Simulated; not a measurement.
# IrP2 (CdI2 type): from the first guess to the electronic structure

Aim: bring IrP2 (CdI2 type) to zero pressure, then compute its bands, density of states and charges. The start comes from a prototype table, not from a measured structure.

Program: an electronic-structure code. Level of theory: DFT PBE, scalar-relativistic, plane waves, PAW. These are calculated values, not measurements.

3 further runs of the same task are left out: 2 that didn't finish, 1 set aside as unsound or not needed.

**1. Starting point**

The structure is trigonal, space group P-3m1 (No. 164). Conventional cell: a = 3.089 Å, b = 3.089 Å, c = 4.982 Å, α = 90.00°, β = 90.00°, γ = 120.00°. Around Ir (site symmetry -3m) lie 6 P at 2.18 Å. P (site symmetry 3m) has 3 Ir at 2.18 Å as nearest neighbours.

Coordinates:

```
CELL_PARAMETERS angstrom
3.08853 0.00000 0.00000
-1.54426 2.67474 0.00000
0.00000 0.00000 4.98244
ATOMIC_POSITIONS crystal
Ir 0.00000 0.00000 0.00000
P 0.33333 0.66667 0.25200
P 0.66667 0.33333 0.74800
```

**2. Full relaxation**

Contents of input.yaml:

```yaml
crystal:
  lattice:
    - [3.0885276693, 0.0, 0.0]
    - [-1.5442638347, 2.6747434219, 0.0]
    - [0.0, 0.0, 4.9824361458]
  atoms:
    - { symbol: Ir, position: [0.0, 0.0, 0.0] }
    - { symbol: P, position: [0.3333333333, 0.6666666667, 0.252] }
    - { symbol: P, position: [0.6666666667, 0.3333333333, 0.748] }
basis:
  ecutwfc: 420
  ecutrho_ratio: 4
kpoints:
  mp_grid: { grid: [12, 12, 8] }
hamiltonian:
  xc: pbe
scf:
  occupations: { method: gaussian, width: 0.05 }
output:
  forces: true
  stress: true
  eigenvalues: true
relax:
  f_tol: 0.01
  max_steps: 60
  cell: { stress_tol: 0.04 }
```

On the command line:

```
$ dft run input.yaml --threads 2 --pin off --max-ram 2662MiB --backend cpu --events-out ev --progress --plain --runs-dir out
```

Output:

```text
Warning: RAYON_NUM_THREADS=2 ignored (pool sized by the plan → 2); use --threads N
Engine: dft, aarch64-unknown-linux-gnu
Pseudopotentials: kind: paw
Pseudopotential: Ir, paw, valence charge 17, recommended cutoff 420 eV (normal), Ir.paw
Pseudopotential: P, paw, valence charge 5, recommended cutoff 420 eV (normal), P.paw
Functional definition: PBE
  parameter kappa = 0.804
  parameter beta = 0.06672455060314922
  exchange = pbe_x(kappa = kappa, mu = beta*pi^2/3)
  correlation = pbe_c(beta = beta)
Crystal: 3 atoms, lattice volume = 41.160 Å³
Basis set: ecut = 420 eV, 785 PW (Γ), exchange–correlation on 48×48×72 points (8 copies of the dense FFT grid, shifted against one another)
Bands: 18, of which v1, the nominal top of the filled ones, is band 14 counted from 1 (13 counted from 0)
Symmetry: 12 space group operations
Space group: P-3m1 (ITA 164), of the structure as read, at distance tolerance 3.5e-5 Å
k-points: 131 of 1152
Non-local potential: Ir, projectors of the file, l = 0: 3, l = 1: 2, l = 2: 2, l = 3: 1
Non-local potential: P, projectors of the file, l = 0: 2, l = 1: 2, l = 2: 2
PAW form: soft (Blöchl's): semilocal exchange-correlation on the pseudo side does not see the compensation charge
PAW one-centre angular grid: Ir, 590 points (default); XC on 64 Gauss nodes
PAW one-centre angular grid: P, 110 points (default); XC on 64 Gauss nodes
Initial density: superposition of atomic densities (neutral atoms: chi_scale 0, normalization atom), corrected by the library's trained network
Initial wavefunctions: pseudopotential atomic-orbital guess
Functional: x = pbe(κ = 0.804, μ = 0.2195149727645171), c = pbe(β = 0.06672455060314922)
SCF iter   1: F=—  HF=-13444.170045 eV  |F-HF|=—  |Δ(HF+E_count)|=         —  Δρ=4.57e-3  dr2=4.21e-3  ethr=1.77e-3  ⟨swp⟩=5.8  Hψ=12660  notcnv=0
preconditioner: auto → Kerker (q_TF=auto, 2.543 Å⁻¹)  [metal: Δε(μ)=0.011 eV  Ē_g=10.158 eV  σ=0.050 eV  W_gap=0.12  n_scr=10 (ndim 8)  ℏωp=25.2 eV  f_vac=0.000  D(μ)=2.12/eV (n_scr^D=22)]
SCF iter   2: F=—  HF=-13444.167241 eV  |F-HF|=—  |Δ(HF+E_count)|=   2.80e-3  Δρ=2.47e-3  dr2=1.24e-3  ethr=1.56e-5  ⟨swp⟩=2.3  Hψ=4843  notcnv=0
SCF iter   3: F=—  HF=-13444.166244 eV  |F-HF|=—  |Δ(HF+E_count)|=   9.97e-4  Δρ=5.84e-4  dr2=1.19e-4  ethr=4.60e-6  ⟨swp⟩=2.2  Hψ=3419  notcnv=0
SCF iter   4: F=—  HF=-13444.166242 eV  |F-HF|=—  |Δ(HF+E_count)|=   1.66e-6  Δρ=1.64e-4  dr2=1.60e-5  ethr=4.39e-7  ⟨swp⟩=2.7  Hψ=3686  notcnv=0
SCF iter   5: F=—  HF=-13444.166232 eV  |F-HF|=—  |Δ(HF+E_count)|=   1.02e-5  Δρ=5.00e-5  dr2=6.84e-7  ethr=5.93e-8  ⟨swp⟩=2.2  Hψ=3007  notcnv=0
SCF iter   6: F=-13444.166232 eV  HF=-13444.166232 eV  |F-HF|=1.61e-8  |Δ(HF+E_count)|=   1.36e-7  Δρ=2.11e-5  dr2=9.65e-8  ethr=3.70e-10  ⟨swp⟩=7.2  Hψ=10934  notcnv=0
SCF 1 converged in 6 iterations: F = -13444.166232 eV  dr2 = 9.65e-8
relax step   1: F+E_penalty+E_count = -13444.16623222 eV  Δ(F+E_penalty+E_count) = +0.000e0 eV  max|allowed force component| = 7.032e0 eV/Å  Δτ_max = 0.0000 Å  P = +74.913 GPa  Ω = 41.160 Å³  (6 SCF iters, dr2 threshold 1.00e-7 eV, accepted)
Crystal: 3 atoms, lattice volume = 45.701 Å³
Basis set: ecut = 420 eV, 905 PW (Γ), exchange–correlation on 48×48×72 points (8 copies of the dense FFT grid, shifted against one another)
Initial density: handed on by an earlier stage of this run
Initial wavefunctions: those handed on with the density
iter 1 solved again at ethr=2.38e-4 eV; its pass at ethr=3.10e-3 eV (dr2=6.44e-2 eV) is discarded
SCF iter   1: F=—  HF=-13446.552828 eV  |F-HF|=—  |Δ(HF+E_count)|=         —  Δρ=1.08e-2  dr2=6.39e-2  ethr=2.38e-4  ⟨swp⟩=1.4  Hψ=16401  notcnv=0
preconditioner: auto → Kerker (q_TF=auto, 2.499 Å⁻¹)  [metal: Δε(μ)=0.012 eV  Ē_g=8.979 eV  σ=0.050 eV  W_gap=0.13  n_scr=10 (ndim 8)  ℏωp=23.9 eV  f_vac=0.000  D(μ)=1.69/eV (n_scr^D=22)]
SCF iter   2: F=—  HF=-13446.546415 eV  |F-HF|=—  |Δ(HF+E_count)|=   6.41e-3  Δρ=6.74e-3  dr2=2.85e-2  ethr=2.37e-4  ⟨swp⟩=1.3  Hψ=2406  notcnv=0
SCF iter   3: F=—  HF=-13446.541781 eV  |F-HF|=—  |Δ(HF+E_count)|=   4.63e-3  Δρ=1.02e-3  dr2=6.79e-4  ethr=1.05e-4  ⟨swp⟩=3.0  Hψ=4157  notcnv=0
SCF iter   4: F=—  HF=-13446.541869 eV  |F-HF|=—  |Δ(HF+E_count)|=   8.78e-5  Δρ=2.63e-4  dr2=3.12e-5  ethr=2.52e-6  ⟨swp⟩=2.3  Hψ=3578  notcnv=0
SCF iter   5: F=—  HF=-13446.541879 eV  |F-HF|=—  |Δ(HF+E_count)|=   9.59e-6  Δρ=5.99e-5  dr2=2.18e-6  ethr=1.16e-7  ⟨swp⟩=2.1  Hψ=3320  notcnv=0
SCF iter   6: F=-13446.541880 eV  HF=-13446.541880 eV  |F-HF|=3.58e-8  |Δ(HF+E_count)|=   1.48e-6  Δρ=1.56e-5  dr2=1.81e-7  ethr=1.11e-9  ⟨swp⟩=7.0  Hψ=11133  notcnv=0
SCF 2 converged in 6 iterations: F = -13446.541880 eV  dr2 = 1.81e-7
relax step   2: F+E_penalty+E_count = -13446.54188036 eV  Δ(F+E_penalty+E_count) = -2.376e0 eV  max|allowed force component| = 1.966e0 eV/Å  Δτ_max = 0.1200 Å  P = +17.067 GPa  Ω = 45.701 Å³  energy of the carried Pulay correction = -1.672e-3 eV  (6 SCF iters, dr2 threshold 3.00e-7 eV, accepted)
Crystal: 3 atoms, lattice volume = 46.156 Å³
Basis set: ecut = 420 eV, 917 PW (Γ), exchange–correlation on 48×48×72 points (8 copies of the dense FFT grid, shifted against one another)
iter 1 solved again at ethr=5.08e-5 eV; its pass at ethr=3.10e-3 eV (dr2=1.37e-2 eV) is discarded
SCF iter   1: F=—  HF=-13446.866877 eV  |F-HF|=—  |Δ(HF+E_count)|=         —  Δρ=6.38e-3  dr2=1.41e-2  ethr=5.08e-5  ⟨swp⟩=1.7  Hψ=16585  notcnv=0
preconditioner: auto → none  [metal: Δε(μ)=0.002 eV  Ē_g=8.779 eV  σ=0.050 eV  W_gap=0.02  n_scr=8 (ndim 8)  ℏωp=23.8 eV  f_vac=0.000  D(μ)=1.61/eV (n_scr^D=8)]
SCF iter   2: F=—  HF=-13446.864743 eV  |F-HF|=—  |Δ(HF+E_count)|=   2.13e-3  Δρ=2.73e-3  dr2=1.87e-3  ethr=5.08e-5  ⟨swp⟩=1.1  Hψ=2369  notcnv=0
SCF iter   3: F=—  HF=-13446.864651 eV  |F-HF|=—  |Δ(HF+E_count)|=   9.22e-5  Δρ=3.44e-4  dr2=1.83e-5  ethr=6.93e-6  ⟨swp⟩=2.2  Hψ=3534  notcnv=0
SCF iter   4: F=—  HF=-13446.864656 eV  |F-HF|=—  |Δ(HF+E_count)|=   5.26e-6  Δρ=7.04e-5  dr2=5.14e-6  ethr=6.78e-8  ⟨swp⟩=2.0  Hψ=3398  notcnv=0
iter 5 did not close the SCF: its close was put off for the readings that it lacked (scf_convergence_deferred on its scf_iter line)
SCF iter   5: F=-13446.864655 eV  HF=-13446.864655 eV  |F-HF|=3.09e-9  |Δ(HF+E_count)|=   1.35e-6  Δρ=1.64e-5  dr2=6.41e-8  ethr=1.90e-8  ⟨swp⟩=2.0  Hψ=3338  notcnv=0
SCF iter   6: F=-13446.864655 eV  HF=-13446.864655 eV  |F-HF|=7.75e-10  |Δ(HF+E_count)|=   1.79e-8  Δρ=2.88e-6  dr2=1.44e-9  ethr=2.37e-10  ⟨swp⟩=3.0  Hψ=10121  notcnv=0
SCF 3 converged in 6 iterations: F = -13446.864655 eV  dr2 = 1.44e-9
relax step   3: F+E_penalty+E_count = -13446.86465466 eV  Δ(F+E_penalty+E_count) = -3.228e-1 eV  max|allowed force component| = 8.744e-1 eV/Å  Δτ_max = 0.0660 Å  P = +5.940 GPa  Ω = 46.156 Å³  energy of the carried Pulay correction = -1.830e-3 eV  (6 SCF iters, dr2 threshold 3.00e-7 eV, accepted)
[... from here on, the SCF cycles and remarks between the steps are left out ...]
relax step   4: F+E_penalty+E_count = -13446.93208471 eV  Δ(F+E_penalty+E_count) = -6.743e-2 eV  max|allowed force component| = 2.736e-1 eV/Å  Δτ_max = 0.0655 Å  P = +1.419 GPa  Ω = 45.782 Å³  energy of the carried Pulay correction = -1.700e-3 eV  (6 SCF iters, dr2 threshold 3.00e-7 eV, accepted)
relax step   5: F+E_penalty+E_count = -13446.94708125 eV  Δ(F+E_penalty+E_count) = -1.500e-2 eV  max|allowed force component| = 1.305e-2 eV/Å  Δτ_max = 0.0464 Å  P = -0.440 GPa  Ω = 45.313 Å³  energy of the carried Pulay correction = -1.536e-3 eV  (6 SCF iters, dr2 threshold 3.00e-7 eV, accepted)
relax step   6: F+E_penalty+E_count = -13446.94758033 eV  Δ(F+E_penalty+E_count) = -4.991e-4 eV  max|allowed force component| = 2.480e-2 eV/Å  Δτ_max = 0.0102 Å  P = -0.114 GPa  Ω = 45.037 Å³  energy of the carried Pulay correction = -1.438e-3 eV  (6 SCF iters, dr2 threshold 3.00e-7 eV, accepted)
relax step   7: F+E_penalty+E_count = -13446.94765264 eV  Δ(F+E_penalty+E_count) = -7.231e-5 eV  max|allowed force component| = 3.334e-3 eV/Å  Δτ_max = 0.0027 Å  P = +0.045 GPa  Ω = 45.048 Å³  energy of the carried Pulay correction = -1.442e-3 eV  (6 SCF iters, dr2 threshold 9.50e-8 eV, accepted)
relax step   8: F+E_penalty+E_count = -13446.94765070 eV  Δ(F+E_penalty+E_count) = +1.945e-6 eV  max|allowed force component| = 2.391e-4 eV/Å  Δτ_max = 0.0001 Å  P = -0.003 GPa  Ω = 45.058 Å³  energy of the carried Pulay correction = -1.446e-3 eV  (7 SCF iters, dr2 threshold 5.32e-9 eV, accepted)
relax step   9: F+E_penalty+E_count = -13446.95094591 eV  Δ(F+E_penalty+E_count) = -3.295e-3 eV  max|allowed force component| = 7.739e-4 eV/Å  Δτ_max = 0.0000 Å  P = +0.129 GPa  Ω = 45.058 Å³  stress off target by 1.92e-1 GPa  SCF on the basis re-selected at this cell (its energy is not comparable with the rows above)  (6 SCF iters)
relax step  10: F+E_penalty+E_count = -13446.95099115 eV  Δ(F+E_penalty+E_count) = -4.523e-5 eV  max|allowed force component| = 9.226e-5 eV/Å  Δτ_max = 0.0026 Å  P = +0.011 GPa  Ω = 45.142 Å³  energy of the carried Pulay correction = -2.378e-5 eV  (6 SCF iters, dr2 threshold 9.23e-8 eV, accepted)
iter 1 solved again at ethr=4.32e-8 eV; its pass at ethr=3.10e-3 eV (dr2=1.17e-5 eV) is discarded
SCF iter   1: F=—  HF=-13446.951030 eV  |F-HF|=—  |Δ(HF+E_count)|=         —  Δρ=4.53e-6  dr2=1.45e-9  ethr=4.32e-8  ⟨swp⟩=3.3  Hψ=19547  notcnv=0
eigensolver tolerance schedule: the retry pair's looser diagonalisation over-reported the residual by 8019.86 of it (diagonalisation noise at 0.13 of the residual, at the tolerance the schedule requests for it); recorded, not acted on — ethr = c·dr2/N_el stays at c = 1.0e-1
preconditioner: auto → none  [metal: Δε(μ)=0.022 eV  Ē_g=8.710 eV  σ=0.050 eV  W_gap=0.24  n_scr=8 (ndim 8)  ℏωp=24.1 eV  f_vac=0.000  D(μ)=1.90/eV (n_scr^D=22)]
SCF iter   2: F=—  HF=-13446.951015 eV  |F-HF|=—  |Δ(HF+E_count)|=   1.58e-5  Δρ=2.10e-6  dr2=2.94e-10  ethr=5.39e-12  ⟨swp⟩=3.1  Hψ=5133  notcnv=0
iter 3 did not close the SCF: its close was put off for the readings that it lacked (scf_convergence_deferred on its scf_iter line)
SCF iter   3: F=-13446.951015 eV  HF=-13446.951015 eV  |F-HF|=2.18e-11  |Δ(HF+E_count)|=  3.75e-10  Δρ=3.90e-7  dr2=1.10e-11  ethr=1.09e-12  ⟨swp⟩=2.6  Hψ=4087  notcnv=0
iter 4 did not close the SCF: its close was put off for the readings that it lacked (scf_convergence_deferred on its scf_iter line)
SCF iter   4: F=-13446.951015 eV  HF=-13446.951015 eV  |F-HF|=5.46e-12  |Δ(HF+E_count)|=  2.55e-11  Δρ=7.96e-8  dr2=9.64e-13  ethr=1.00e-12  ⟨swp⟩=1.0  Hψ=2358  notcnv=0
iter 5 did not close the SCF: its close was put off for the readings that it lacked (scf_convergence_deferred on its scf_iter line)
SCF iter   5: F=-13446.951015 eV  HF=-13446.951015 eV  |F-HF|=3.64e-12  |Δ(HF+E_count)|=  5.46e-12  Δρ=1.41e-8  dr2=1.72e-13  ethr=1.00e-12  ⟨swp⟩=1.0  Hψ=2358  notcnv=0
iter 6 did not close the SCF: its close was put off for the readings that it lacked (scf_convergence_deferred on its scf_iter line)
SCF iter   6: F=-13446.951015 eV  HF=-13446.951015 eV  |F-HF|=3.64e-12  |Δ(HF+E_count)|=  3.64e-12  Δρ=4.26e-9  dr2=9.61e-15  ethr=1.00e-12  ⟨swp⟩=1.0  Hψ=2358  notcnv=0
SCF iter   7: F=-13446.951015 eV  HF=-13446.951015 eV  |F-HF|=1.82e-12  |Δ(HF+E_count)|=  1.82e-12  Δρ=7.19e-10  dr2=1.05e-16  ethr=1.00e-12  ⟨swp⟩=3.3  Hψ=8137  notcnv=0
SCF 11 converged in 7 iterations: F = -13446.951015 eV  dr2 = 1.05e-16
relax step  11: F+E_penalty+E_count = -13446.95101460 eV  Δ(F+E_penalty+E_count) = -2.345e-5 eV  max|allowed force component| = 9.974e-5 eV/Å  Δτ_max = 0.0000 Å  P = +0.010 GPa  Ω = 45.142 Å³  stress off target by 1.15e-2 GPa  SCF on the basis re-selected at this cell (its energy is not comparable with the rows above)  (7 SCF iters)
basis re-selected at this cell: Δ(F+E_penalty+E_count) = -2.345e-5 eV, ΔP = -0.001 GPa vs the last step (what re-selecting the basis moved, of the pressure what is left beyond the Pulay correction that the steps carried, after the strain that the cell walked since its last selection, with what the two solves' SCF thresholds leave and, on support functions, any second-order correction that the steps lacked; it is no measure of the basis error at this ecutwfc). This SCF's stress stands 1.15e-2 GPa from its target on what of the cell is left free (relax.cell.stress_tol is 4.00e-2 GPa) and its largest allowed force component is 9.97e-5 eV/Å (relax.f_tol is 1.00e-2 eV/Å): within both
SCF converged after 7 iterations
Free energy (F): -13446.951015 eV
Harris-Foulkes:  -13446.951015 eV  (|F-HF|=1.82e-12)
Internal energy: -13446.948643 eV  (E = F + TS)
E sigma→0 (E₀):  -13446.949829 eV
Entropy (-TS):   -0.002371 eV (-0.790 meV/atom)
Fermi energy:    14.636780 eV
--- Per-component energies (eV) ---
  E_band       = -180.683352
  E_kinetic    = 766.204625
  E_local      = -2058.460595  (includes V_loc(G=0)·N_el)
  E_nonlocal   = 139.782268
  E_hartree    = 821.181244
  E_xc         = -391.818075
  E_vxc        = -422.986039  (∫ρ·V_xc dr)
  E_paw        = -10362.366686  (= ΣΔE_a)
  E_vpaw       = -247.586175  (= ΣTr[D̂ρ^β])
  E_aug_tail   = 0.000074  (compensation charges beyond the density's cutoff)
  E_ewald      = -2361.471499
  E_smearing   = -0.002371  (= −TS)
  E_closure    = 0.000000  (closes the sum)
  Σ components = -13446.951015   (vs F -13446.951015, Δ=0.00e0)
--- Forces (eV/Å), atoms counted from 1 ---
  atom   1  Ir     0.00000000     0.00000000     0.00000000
  atom   2  P     -0.00000000    -0.00000000    -0.00009974
  atom   3  P      0.00000000     0.00000000     0.00009974
  max |Σ_I F_I| component: 1.85e-17 eV/Å
--- Stress (GPa, compression-positive) ---
        0.011541       0.000000       0.000000
        0.000000       0.011541      -0.000000
       -0.000000      -0.000000       0.007068
  P = ⅓ Tr σ = 0.0100 GPa (0.100 kbar)
--- Band table (eV; the first three rows and the last of 131) ---
  k-point 0: bands = ["-77.4625", "-34.4423", "-34.3544", "-34.3544", "-0.0030", "5.5401", "7.0826", "10.0289", "10.0289", "12.1921", "12.1921", "12.9404", "16.4984", "16.4984", "16.8734", "16.8734", "18.4909", "19.6927"]
  k-point 1: bands = ["-77.4625", "-34.4424", "-34.3544", "-34.3544", "0.0972", "4.8243", "7.8408", "10.0448", "10.0448", "12.1709", "12.1709", "12.9294", "15.9452", "15.9452", "17.5471", "17.5471", "18.3053", "19.7115"]
  k-point 2: bands = ["-77.4625", "-34.4425", "-34.3544", "-34.3544", "0.3897", "3.7548", "9.0097", "10.0835", "10.0835", "12.1247", "12.1247", "12.8722", "15.3789", "15.3789", "17.7484", "18.4830", "18.4830", "20.0707"]
  k-point 130: bands = ["-77.4601", "-34.4315", "-34.4056", "-34.4056", "4.0456", "4.0456", "8.5544", "8.5544", "9.6189", "9.8983", "11.8271", "11.8271", "13.3685", "14.0367", "14.0367", "20.6931", "20.6931", "23.2556"]
--- Relaxed structure (9 steps of the walk, 9 accepted, 2 SCFs on fresh bases) ---
  F+E_penalty+E_count = -13446.95101460 eV   max|allowed force component| = 9.974e-5 eV/Å   (the final SCF, on the basis selected at the relaxed cell)
  cell:  # Å, volume = 45.1416 Å³
    - [3.3140170760046908, 3.097515181845884e-11, -2.732151219851408e-29]
    - [-1.6570085380291706, 2.8700229763799996, 5.465227291630963e-29]
    - [-4.4069708334018223e-29, 7.635414316170486e-29, 4.746102178213195]
  atoms:
    - { symbol: Ir, position: [-6.200738569762403e-35, -1.790106592951112e-34, 1.972950462293089e-18] }
    - { symbol: P, position: [0.33333333333333337, 0.6666666666666667, 0.31279845084511665] }
    - { symbol: P, position: [0.6666666666666669, 0.3333333333333333, 0.6872015491548833] }
```

Wall time 33 s (2 threads of Arm Neoverse V2, shared host); peak memory 0.39 GiB.

How the relaxation went:

```csv
step,energy from step 1 (meV/atom),largest force component (eV/Å),pressure (GPa),volume (Å³/atom)
1,0.0,7.032,74.91,13.720
2,-791.9,1.966,17.07,15.234
3,-899.5,0.874,5.94,15.385
4,-922.0,0.274,1.42,15.261
5,-926.9,0.013,-0.44,15.104
6,-927.1,0.025,-0.11,15.012
7,-927.1,0.003,0.05,15.016
8,-927.1,0.000,0.00,15.019
9,-928.2,0.001,0.13,15.019
10,-928.3,0.000,0.01,15.047
11,-928.3,0.000,0.01,15.047
```

Step 1 is the start. Step 9 repeats a cell on a basis chosen anew, so the energy can jump there without a move. Step 11 repeats the geometry before it on a plane-wave basis chosen anew for the final cell, which leaves the energy as it was. The run keeps the 12 symmetry operations that it found, so it can't reach a distortion that breaks them.

In short: volume 15.047 Å³/atom, pressure 0.01 GPa, a metal on this mesh.

**3. Full relaxation once more, on the mesh of the new cell**

Contents of input.yaml:

```yaml
crystal:
  lattice:
    - [3.314017076, 0.0, 0.0]
    - [-1.657008538, 2.8700229764, 0.0]
    - [0.0, 0.0, 4.7461021782]
  atoms:
    - { symbol: Ir, position: [0.0, 0.0, 0.0] }
    - { symbol: P, position: [0.3333333333, 0.6666666667, 0.3127984508] }
    - { symbol: P, position: [0.6666666667, 0.3333333333, 0.6872015492] }
basis:
  ecutwfc: 420
  ecutrho_ratio: 4
kpoints:
  mp_grid: { grid: [12, 12, 8] }
hamiltonian:
  xc: pbe
scf:
  occupations: { method: gaussian, width: 0.05 }
output:
  forces: true
  stress: true
  eigenvalues: true
relax:
  f_tol: 0.01
  max_steps: 30
  cell: { stress_tol: 0.04 }
```

On the command line:

```
$ dft run input.yaml --threads 2 --pin off --max-ram 2662MiB --backend cpu --events-out ev --progress --plain --runs-dir out
```

Output, cut to the lines that bear on the results:

```text
Warning: RAYON_NUM_THREADS=2 ignored (pool sized by the plan → 2); use --threads N
[...]
[... 4 set-up lines as earlier in the session ...]
[...]
Crystal: 3 atoms, lattice volume = 45.142 Å³
Basis set: ecut = 420 eV, 915 PW (Γ), exchange–correlation on 48×48×64 points (8 copies of the dense FFT grid, shifted against one another)
Bands: 18, of which v1, the nominal top of the filled ones, is band 14 counted from 1 (13 counted from 0)
[... 1 set-up line as earlier in the session ...]
Space group: P-3m1 (ITA 164), of the structure as read, at distance tolerance 3.6e-5 Å
k-points: 131 of 1152
[...]
SCF iter   1: F=—  HF=-13446.954474 eV  |F-HF|=—  |Δ(HF+E_count)|=         —  Δρ=6.84e-3  dr2=2.71e-2  ethr=1.77e-3  ⟨swp⟩=6.0  Hψ=12673  notcnv=0
[...]
--- Stress (GPa, compression-positive) ---
        0.011541      -0.000000       0.000000
       -0.000000       0.011541      -0.000000
        0.000000      -0.000000       0.007068
  P = ⅓ Tr σ = 0.0100 GPa (0.100 kbar)
--- Band table (eV; the first three rows and the last of 131) ---
  k-point 0: bands = ["-77.4625", "-34.4423", "-34.3544", "-34.3544", "-0.0030", "5.5401", "7.0826", "10.0289", "10.0289", "12.1921", "12.1921", "12.9404", "16.4984", "16.4984", "16.8734", "16.8734", "18.4909", "19.6927"]
[...]
--- Relaxed structure (1 steps of the walk, 1 accepted, 1 SCFs on fresh bases) ---
  F+E_penalty+E_count = -13446.95101460 eV   max|allowed force component| = 9.974e-5 eV/Å   (the final SCF, on the basis selected at the relaxed cell)
  cell:  # Å, volume = 45.1416 Å³
    - [3.314017076004951, 0.0, 0.0]
    - [-1.6570085380024755, 2.8700229763957124, 0.0]
    - [0.0, 0.0, 4.7461021782]
  atoms:
    - { symbol: Ir, position: [0.0, 0.0, 0.0] }
    - { symbol: P, position: [0.3333333333333333, 0.6666666666666666, 0.3127984508] }
    - { symbol: P, position: [0.6666666666666665, 0.3333333333333333, 0.6872015492] }
```

It took 6.4 s on 2 threads of Arm Neoverse V2, shared host; peak memory 0.39 GiB.

Step by step:

```csv
step,energy from step 1 (meV/atom),largest force component (eV/Å),pressure (GPa),volume (Å³/atom)
1,0.0,0.000,0.01,15.047
2,0.0,0.000,0.01,15.047
```

Step 1 is the start. Step 2 repeats the geometry before it on a plane-wave basis chosen anew for the final cell, which leaves the energy as it was. The run keeps the 12 symmetry operations that it found, so it can't reach a distortion that breaks them.

In short: volume 15.047 Å³/atom, pressure 0.01 GPa, a metal on this mesh.

**4. The cell, before and after**

How the cell compares, before and after:

| cell as typed | before | after | change |
| --- | --- | --- | --- |
| a (Å) | 3.089 | 3.314 | +7.3 % |
| b (Å) | 3.089 | 3.314 | +7.3 % |
| c (Å) | 4.982 | 4.746 | -4.7 % |
| volume (Å³/atom) | 13.720 | 15.047 | +9.7 % |
| shortest distance (Å) | 2.181 | 2.422 | +11.0 % |
| space group | P-3m1 | P-3m1 | same |

(Part 1 of 2 ends here.)
